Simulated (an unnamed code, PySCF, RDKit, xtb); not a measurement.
# CH3F2Sc: ranking a sample of isomers, part 2 of 2

A sample of isomers of CH3F2Sc is drawn. Aim: find which of them has the lowest free energy at 298.15 K, then its properties. The sample is small against all isomers, and the most stable one of this formula need not be in it. One structure proposed beforehand is put among the starts (marked given), to see whether the search confirms or beats it.

xtb, the unnamed code and PySCF; isolated molecules. Earlier steps stand in the parts before.

### Step 13. Density, orbitals and dipole (PBE0/def2-TZVPD)

The input, input.yaml:

```yaml
basis:
  gaussian:
    orbitals: def2-TZVPD
crystal:
  periodic: [false, false, false]
  atoms:
    - {symbol: C, position_ang: [-2.111020, 0.550871, -0.450141]}
    - {symbol: F, position_ang: [0.566095, 1.134214, -2.541317]}
    - {symbol: F, position_ang: [-1.703493, 3.391484, -2.334867]}
    - {symbol: Sc, position_ang: [-1.018042, 1.761152, -1.891495]}
    - {symbol: H, position_ang: [-3.177964, 0.447792, -0.723928]}
    - {symbol: H, position_ang: [-2.099410, 1.026132, 0.549967]}
    - {symbol: H, position_ang: [-1.698838, -0.466537, -0.329058]}
hamiltonian:
  xc: {name: PBE0}
output: {forces: true, orbitals: {seedname: orbitals}}
```

Run with:

```
$ dft run input.yaml --threads 2 --pin off --max-ram 5220MiB --events-out events.jsonl --progress --plain --runs-dir runs
```

The log of the run (excerpt; [...] marks lines left out):

```text
Warning: RAYON_NUM_THREADS=2 ignored (pool sized by the plan → 2); use --threads N
Functional definition: PBE0
  name "PBE0"
[...]
1281 factors; their error is unknown
[...]
mean field -27215.29190766 eV, -1000.1435304190 hartree, gradient 1.5e-5 eV, S^2 0.000000; 0 other end points of the search recorded, 0 dependent functions left out
[...]
reference -27215.29195213 eV, -1000.1435320534 hartree; 24, 24 occupied and 168, 168 virtual orbitals, 1281 factors
[...]
Atom 2 at    -1.703493     3.391484    -2.334867 Å, force    -0.219750     0.506291    -0.135076 eV/Å
Atom 3 at    -1.018042     1.761152    -1.891495 Å, force    -0.236890    -0.273010     0.292808 eV/Å
Atom 4 at    -3.177964     0.447792    -0.723928 Å, force     0.251854     0.011887     0.080940 eV/Å
Atom 5 at    -2.099410     1.026132     0.549967 Å, force    -0.013265    -0.127791    -0.227080 eV/Å
Atom 6 at    -1.698838    -0.466537    -0.329058 Å, force    -0.116511     0.248100    -0.017702 eV/Å
Dipole moment:    -0.092287    -0.098178     0.068814 e Å
```

It took 6 s on 2 threads of Arm Neoverse V2, shared host.

### Step 14. Frequencies after a tight-binding relaxation (GFN2-xTB)

The input, start.xyz:

```xyz
7
c402b
C     -2.111020     0.550871    -0.450141
F      0.566095     1.134214    -2.541317
F     -1.703493     3.391484    -2.334867
Sc    -1.018042     1.761152    -1.891495
H     -3.177964     0.447792    -0.723928
H     -2.099410     1.026132     0.549967
H     -1.698838    -0.466537    -0.329058
```

Run with:

```
$ xtb start.xyz --gfn 2 --ohess tight
```

The log of the run (excerpt; [...] marks lines left out):

```text
[...]
         ::                     SUMMARY                     ::
         :::::::::::::::::::::::::::::::::::::::::::::::::::::
         :: total energy             -14.301606547563 Eh    ::
         :: gradient norm              0.000116725203 Eh/a0 ::
         :: HOMO-LUMO gap              2.638947347762 eV    ::
         ::.................................................::
         :: SCC energy               -14.373530276007 Eh    ::
         :: -> isotropic ES            0.106607159900 Eh    ::
         :: -> anisotropic ES         -0.000319783916 Eh    ::
         :: -> anisotropic XC         -0.017966085576 Eh    ::
         :: -> dispersion             -0.002458819743 Eh    ::
         :: repulsion energy           0.071923728444 Eh    ::
         :: add. restraining           0.000000000000 Eh    ::
         :: total charge              -0.000000000000 e     ::
         :::::::::::::::::::::::::::::::::::::::::::::::::::::
[...]
          | TOTAL ENERGY              -14.301606547563 Eh   |
          | TOTAL ENTHALPY            -14.257591993803 Eh   |
          | TOTAL FREE ENERGY         -14.297760089746 Eh   |
          | GRADIENT NORM               0.000116731211 Eh/α |
[...]
```

### Step 15. Electronic excitations (TD-CAM-B3LYP/def2-SVPD)

An in-house driver calls PySCF's response routines at TD-CAM-B3LYP/def2-SVPD; it has no typed input.

The log of the run:

```text
coarse grid: 30640 points
cycle   1  E = -1000.0337110208  dE = -2.653e-01  |g| = 7.818e-01  |ddm| = 3.148e+00
cycle   2  E = -1000.0048029331  dE =  2.891e-02  |g| = 1.025e+00  |ddm| = 1.362e+00
cycle   3  E = -1000.1638589392  dE = -1.591e-01  |g| = 1.464e-01  |ddm| = 5.528e-01
cycle   4  E = -1000.1692305491  dE = -5.372e-03  |g| = 2.850e-02  |ddm| = 2.012e-01
cycle   5  E = -1000.1694711602  dE = -2.406e-04  |g| = 3.312e-03  |ddm| = 3.957e-02
cycle   6  E = -1000.1694835040  dE = -1.234e-05  |g| = 2.236e-03  |ddm| = 1.056e-02
cycle   7  E = -1000.1694870032  dE = -3.499e-06  |g| = 8.931e-04  |ddm| = 4.435e-03
final grid: 63576 points
cycle   8  E = -1000.1694788403  dE = -1.056e-06  |g| = 7.810e-04  |ddm| = 3.380e-03
cycle   9  E = -1000.1694790639  dE = -2.237e-07  |g| = 8.498e-04  |ddm| = 1.788e-03
cycle  10  E = -1000.1694792603  dE = -1.963e-07  |g| = 1.653e-04  |ddm| = 8.385e-04
cycle  11  E = -1000.1694793082  dE = -4.789e-08  |g| = 1.539e-04  |ddm| = 7.189e-04
cycle  12  E = -1000.1694793244  dE = -1.628e-08  |g| = 1.799e-05  |ddm| = 4.988e-04
cycle  13  E = -1000.1694793246  dE = -1.978e-10  |g| = 5.757e-06  |ddm| = 5.154e-05
converged SCF energy = -1000.1694793246

Static polarisability (au): isotropic 43.741, principal 33.802 43.459 53.963

Singlet excitations
state   eV       nm        f      main configurations
  1   3.4255    361.9   0.00015   H->L 0.96
  2   4.0950    302.8   0.00779   H->L+1 0.99
  3   4.6937    264.2   0.00000   H->L+2 0.99
  4   5.7241    216.6   0.01061   H->L+6 0.58, H->L+7 0.34
  5   6.4471    192.3   0.00159   H->L+4 0.56, H->L+5 0.23, H->L+8 0.09
  6   6.5493    189.3   0.02022   H->L+3 0.94
  7   7.0435    176.0   0.24983   H->L+8 0.54, H->L+4 0.27, H->L+5 0.08
  8   7.1813    172.6   0.00076   H-3->L 0.75, H-1->L 0.22

Triplet excitations (Tamm-Dancoff, eV): 3.1690 3.6942 4.5112
```

The roots found:

```
excited state  energy (eV)  strength
            1        3.425    0.0001
            2        4.095    0.0078
            3        4.694    0.0000
            4        5.724    0.0106
            5        6.447    0.0016
            6        6.549    0.0202
            7        7.043    0.2498
            8        7.181    0.0008
```

### Step 16. NMR shieldings (GIAO PBE0/pcSseg-1)

An in-house driver calls PySCF's response routines at GIAO PBE0/pcSseg-1; it has no typed input.

The log of the run:

```text
coarse grid: 30640 points
cycle   1  E = -999.7406548498  dE = -1.989e-01  |g| = 9.595e-01  |ddm| = 2.826e+00
cycle   2  E = -999.7668825691  dE = -2.623e-02  |g| = 1.033e+00  |ddm| = 1.459e+00
cycle   3  E = -999.9222436196  dE = -1.554e-01  |g| = 2.307e-01  |ddm| = 6.880e-01
cycle   4  E = -999.9315612107  dE = -9.318e-03  |g| = 7.477e-02  |ddm| = 1.870e-01
cycle   5  E = -999.9324201628  dE = -8.590e-04  |g| = 1.322e-02  |ddm| = 4.094e-02
cycle   6  E = -999.9324555361  dE = -3.537e-05  |g| = 5.443e-03  |ddm| = 1.628e-02
cycle   7  E = -999.9324639289  dE = -8.393e-06  |g| = 4.261e-04  |ddm| = 4.543e-03
final grid: 63576 points
cycle   8  E = -999.9324784917  dE = -2.535e-07  |g| = 5.323e-04  |ddm| = 1.409e-03
cycle   9  E = -999.9324783765  dE =  1.152e-07  |g| = 9.714e-04  |ddm| = 9.906e-04
cycle  10  E = -999.9324785581  dE = -1.817e-07  |g| = 9.452e-05  |ddm| = 6.085e-04
cycle  11  E = -999.9324785598  dE = -1.668e-09  |g| = 2.371e-05  |ddm| = 8.337e-05
cycle  12  E = -999.9324785600  dE = -2.296e-10  |g| = 1.003e-05  |ddm| = 4.003e-05
converged SCF energy = -999.9324785600

GIAO shielding tensors (ppm)
atom      isotropic    diamagn.    paramagn.     s11        s22        s33       span
  0 C      154.146     253.479     -99.332    109.207    156.177    197.056     87.849
  1 F      -55.099     477.987    -533.086   -436.880   -138.910    410.493    847.373
  2 F      -54.098     478.609    -532.707   -433.937   -141.000    412.642    846.579
  3 Sc     392.306    1508.871   -1116.565   -132.010    405.017    903.912   1035.922
  4 H       30.960      28.291       2.668     28.884     29.804     34.190      5.306
  5 H       31.287      29.990       1.297     28.835     30.065     34.960      6.125
  6 H       30.331      30.962      -0.632     29.105     29.502     32.384      3.279
```

Isotropic shieldings, averaged over atoms that the bond graph makes equivalent (absolute, not shifts):

```
     atoms  shielding (ppm)
        C1            154.1
    F2, F3            -54.6
       Sc4            392.3
H5, H6, H7            30.86
```

### Step 17. The cation at the same geometry (PBE0/def2-TZVPD)

input.yaml, as its differences from that of step 13:

```diff
@@ -1,4 +1 @@
-basis:
-  gaussian:
-    orbitals: def2-TZVPD
 crystal:
@@ -13,4 +10,6 @@
     - {symbol: H, position_ang: [-1.698838, -0.466537, -0.329058]}
-hamiltonian:
-  xc: {name: PBE0}
-output: {forces: true, orbitals: {seedname: orbitals}}
+basis:
+  gaussian: {orbitals: def2-TZVPD}
+total_charge: 1
+magnetization: {spin_polarized: true, initial_magnetization: 1}
+hamiltonian: {xc: pbe0}
```

Run with:

```
$ dft run input.yaml --threads 2 --pin off --max-ram 5220MiB --events-out events.jsonl --progress --plain --runs-dir runs
```

The log of the run (excerpt; [...] marks lines left out):

```text
Warning: RAYON_NUM_THREADS=2 ignored (pool sized by the plan → 2); use --threads N
[... 2 set-up lines as earlier in the session ...]
[...]
1281 factors; their error is unknown
[...]
mean field -27205.59660730 eV, -999.7872347025 hartree, gradient 2.7e-5 eV, S^2 0.753117; 0 other end points of the search recorded, 0 dependent functions left out
reference -27205.59664846 eV, -999.7872362152 hartree; 24, 23 occupied and 168, 169 virtual orbitals, 1281 factors
Total energy: -27205.59664846 eV, -999.7872362152 hartree
```

It took 7.5 s on 2 threads of Arm Neoverse V2, shared host; peak memory 0.56 GiB.

Difference from the parent: 9.70 eV.

### Step 18. The anion at the same geometry (PBE0/def2-TZVPD)

The input, input.yaml:

```yaml
crystal:
  periodic: [false, false, false]
  atoms:
    - symbol: C
      position_ang: [-2.111020, 0.550871, -0.450141]
    - symbol: F
      position_ang: [0.566095, 1.134214, -2.541317]
    - symbol: F
      position_ang: [-1.703493, 3.391484, -2.334867]
    - symbol: Sc
      position_ang: [-1.018042, 1.761152, -1.891495]
    - symbol: H
      position_ang: [-3.177964, 0.447792, -0.723928]
    - symbol: H
      position_ang: [-2.099410, 1.026132, 0.549967]
    - symbol: H
      position_ang: [-1.698838, -0.466537, -0.329058]
basis:
  gaussian:
    orbitals: def2-TZVPD
magnetization:
  spin_polarized: true
  initial_magnetization: 1
total_charge: -1
hamiltonian:
  xc: pbe0
scf:
  lower_state_search: off
```

Run with:

```
$ dft run input.yaml --threads 2 --pin off --max-ram 5220MiB --events-out events.jsonl --progress --plain --runs-dir runs
```

The log of the run (excerpt; [...] marks lines left out):

```text
Warning: RAYON_NUM_THREADS=2 ignored (pool sized by the plan → 2); use --threads N
[... 2 set-up lines as earlier in the session ...]
[...]
1281 factors; their error is unknown
[...]
mean field -27215.90111646 eV, -1000.1659184294 hartree, gradient 5.1e-6 eV, S^2 0.750985; 0 other end points of the search recorded, 0 dependent functions left out
reference -27215.90116450 eV, -1000.1659201951 hartree; 25, 24 occupied and 167, 168 virtual orbitals, 1281 factors
Total energy: -27215.90116450 eV, -1000.1659201951 hartree
Checks for a lower state left out: stability, starts, cluster_reference, orbital_swaps, neighbouring_geometries, increment
```

Run time: 5.7 s. Hardware: 2 threads of Arm Neoverse V2, shared host; peak memory 0.5 GiB.

Parent less the species with the added electron: 0.61 eV.

### Step 19. The triplet at the same geometry (PBE0/def2-TZVPD)

input.yaml, as its differences from that of step 18:

```diff
@@ -20,9 +20,7 @@
     orbitals: def2-TZVPD
+total_charge: 0
 magnetization:
   spin_polarized: true
-  initial_magnetization: 1
-total_charge: -1
+  initial_magnetization: 2
 hamiltonian:
-  xc: pbe0
-scf:
-  lower_state_search: off
+  xc: {name: PBE0}
```

Run with:

```
$ dft run input.yaml --threads 2 --pin off --max-ram 5220MiB --events-out events.jsonl --progress --plain --runs-dir runs
```

The log of the run (excerpt; [...] marks lines left out):

```text
Warning: RAYON_NUM_THREADS=2 ignored (pool sized by the plan → 2); use --threads N
[... 2 set-up lines as earlier in the session ...]
[...]
1281 factors; their error is unknown
[...]
mean field -27211.78819389 eV, -1000.0147713128 hartree, gradient 2.3e-5 eV, S^2 2.004205; 4 other end points of the search recorded, 0 dependent functions left out
reference -27211.78825456 eV, -1000.0147735424 hartree; 25, 23 occupied and 167, 169 virtual orbitals, 1281 factors
Total energy: -27211.78825456 eV, -1000.0147735424 hartree
```

Run time: 15 s. Hardware: 2 threads of Arm Neoverse V2, shared host; peak memory 0.58 GiB.

It lies 3.50 eV above the singlet.

### Step 20. Stability of the closed-shell solution (PBE0/def2-SVP)

start.xyz, as its differences from that of step 14:

```diff
@@ -1,3 +1,3 @@
 7
-c402b
+
 C     -2.111020     0.550871    -0.450141
```

The input, calc.py:

```python
from pyscf import gto, dft

mol = gto.M(
    atom='start.xyz',
    verbose=3,
    max_memory=3720,
    basis='def2-svp',
)

mf = dft.RKS(mol)
mf.xc = 'pbe0'
mf = mf.density_fit(auxbasis='def2-universal-jkfit')
mf.grids.level = 3
mf.max_cycle = 100
mf.kernel()
if not mf.converged:
    mf = mf.newton().run(mf.mo_coeff, mf.mo_occ)

etot = mf.e_tot
print(f'total energy: {etot:.8f} hartree')
mo_i, mo_e, stable_i, stable_e = mf.stability(internal=True, external=True, return_status=True)
print('stable: internal', stable_i, 'external', stable_e)
```

Run with:

```
$ OMP_NUM_THREADS=2 python calc.py
```

The log of the run:

```text
converged SCF energy = -999.750881474394
total energy: -999.75088147 hartree
<class 'pyscf.df.df_jk.DFRKS'> wavefunction is stable in the internal stability analysis
<class 'pyscf.df.df_jk.DFRKS'> wavefunction is stable in the real -> complex stability analysis
<class 'pyscf.df.df_jk.DFRKS'> wavefunction is stable in the RHF/RKS -> UHF/UKS stability analysis
stable: internal True external True
```

### Step 21. Results

The summary covers parts 1 to 2.

```
                                                   quantity                                                                  value
                                     lowest structure found                                         [CH3][Sc]([F])[F], singlet, C1
                                              next finalist                [CH3][Sc]([F])[F] ‡, triplet, 61.0 kcal/mol higher in G
                  share at equilibrium, among the finalists                                                                100.0 %
                                                     funnel  8 starts, 4 minima at GFN2-xTB, 7 screening runs, 3 relaxed, 3 ranked
harmonic wavenumbers, lowest and highest (PBE0-D4/def2-SVP)                                                      11i and 3125 cm⁻¹
                        rotational constants, same geometry                                             0.1671, 0.157, 0.0822 cm⁻¹
                            dipole moment (PBE0/def2-TZVPD)                                                                 0.73 D
                              HOMO energy (PBE0/def2-TZVPD)                                                               -7.39 eV
                              LUMO energy (PBE0/def2-TZVPD)                                                               -2.25 eV
                            HOMO–LUMO gap (PBE0/def2-TZVPD)                                                                5.14 eV
                 lowest excitation (TD-CAM-B3LYP/def2-SVPD)                                                    3.43 eV (f = 0.000)
               strongest of the states computed, same level                                                    7.04 eV (f = 0.250)
        lowest triplet excitation, same level, Tamm-Dancoff                                                                3.17 eV
                                 vertical ionisation energy                                                                9.70 eV
                                 vertical electron affinity                                                                0.61 eV
                              vertical triplet less singlet                                                               +3.50 eV
```

**Reading.** The lowest structure found is `[CH3][Sc]([F])[F]`. The margin of 61.0 kcal/mol over the next finalist is beyond the usual error of the last level; it says nothing of structures that weren't ranked. PBE0-D4/def2-SVP, HF/def2-SVP and MP2/def2-SVP already put its bonding pattern lowest among the structures in one piece. The structure proposed beforehand is the winner. The search is not exhaustive (a finite list of starts, one conformer a finalist), so a lower isomer can't be ruled out. Only 1 drawn pattern was tried, so whole families of isomers are missing, and the result ranks this sample alone. The lowest isomer need not be the one that is made and kept in a bottle, which depends on barriers.

‡ marks the bonded skeleton alone, with all bonds drawn single: no Lewis structure was assigned that passes a check against the bond lengths.
